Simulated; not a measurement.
A first try at vertical spin-state energies of BH₂I, SMILES BI, using the DFT code, driven from Python.

`bh2i_spin.py`
```python
# -*- coding: utf-8 -*-
'''Vertical spin-state energies of BH2I.'''

import warnings

import dft as az

BASIS_SET = 'def2-SVP'
METHOD = 'ccsd_t'


def main():
    warnings.simplefilter('ignore', az.DeckWarning)

    mol = (
        az.Crystal.molecule()
        .atom('B', (-0.1813, -0.0011, -0.1058))
        .atom('I', (1.6762, -0.3699, 0.8929))
        .atom('H', (-1.2068, -0.6274, 0.0938))
        .atom('H', (-0.2326, 0.9381, -0.9012))
    )

    calc = (
        mol.calculation()
        .basis(gaussian=BASIS_SET)
        .correlation(METHOD)
    )
    found = {}
    for unpaired in [0, 2]:
        data = calc.spin('collinear', total=unpaired).run(nproc=4, threads=1, backend='cpu').report
        s = unpaired / 2
        found[unpaired] = data['free_energy_ev']
        print(f'2S+1 = {unpaired + 1}: E = {found[unpaired]:.5f} eV, <S^2> = {abs(data["mean_field"]["state"]["spin_squared"]):.3f} (pure state {s * (s + 1):.2f})')
    lowest = min(found, key=found.get)
    for unpaired, e in found.items():
        print(f'multiplicity {unpaired + 1}: {(e - found[lowest]):.3f} eV above the lowest')


if __name__ == '__main__':
    main()
```

Output of `python bh2i_spin.py`:
```text
Traceback (most recent call last):
  File "bh2i_spin.py", line 40, in <module>
    main()
    ~~~~^^
  File "bh2i_spin.py", line 30, in main
    data = calc.spin('collinear', total=unpaired).run(nproc=4, threads=1, backend='cpu').report
           ~~~~~~~~~~~~~~~~~~~~~~~~~~~~~~~~~~~~~~~~~~^^^^^^^^^^^^^^^^^^^^^^^^^^^^^^^^^^^
TypeError: Calculation.run() got an unexpected keyword argument 'nproc'
```

What is wrong, and how is it mended?

The fault: run() has no such keyword. The change:

```diff
--- before
+++ after
@@ -29,3 +29,3 @@
     for unpaired in [0, 2]:
-        data = calc.spin('collinear', total=unpaired).run(nproc=4, threads=1, backend='cpu').report
+        data = calc.spin('collinear', total=unpaired).run(threads=1, backend='cpu').report
         s = unpaired / 2
```

After the fix:

```console
$ python bh2i_spin.py
2S+1 = 1: E = -8781.61276 eV, <S^2> = 0.000 (pure state 0.00)
2S+1 = 3: E = -8777.65093 eV, <S^2> = 2.016 (pure state 2.00)
multiplicity 1: 0.000 eV above the lowest
multiplicity 3: 3.962 eV above the lowest
```

Notes:
- Total energies depend on the basis set; only differences at equal settings carry meaning.
- The geometry is a force-field or estimated start, not a minimum of this method, and the basis set is short of its limit. All parts are taken at fixed geometry, without zero-point energy.
- def2 sets replace the cores of elements past krypton by effective core potentials.
- Spin-orbit coupling, which mixes and shifts the spin states of heavy atoms, is left out.
- S² is that of the Hartree-Fock reference.
- The whole script took 22 s on 1 thread of Arm Neoverse V1, with other jobs on the host, peak memory 0.25 GiB.
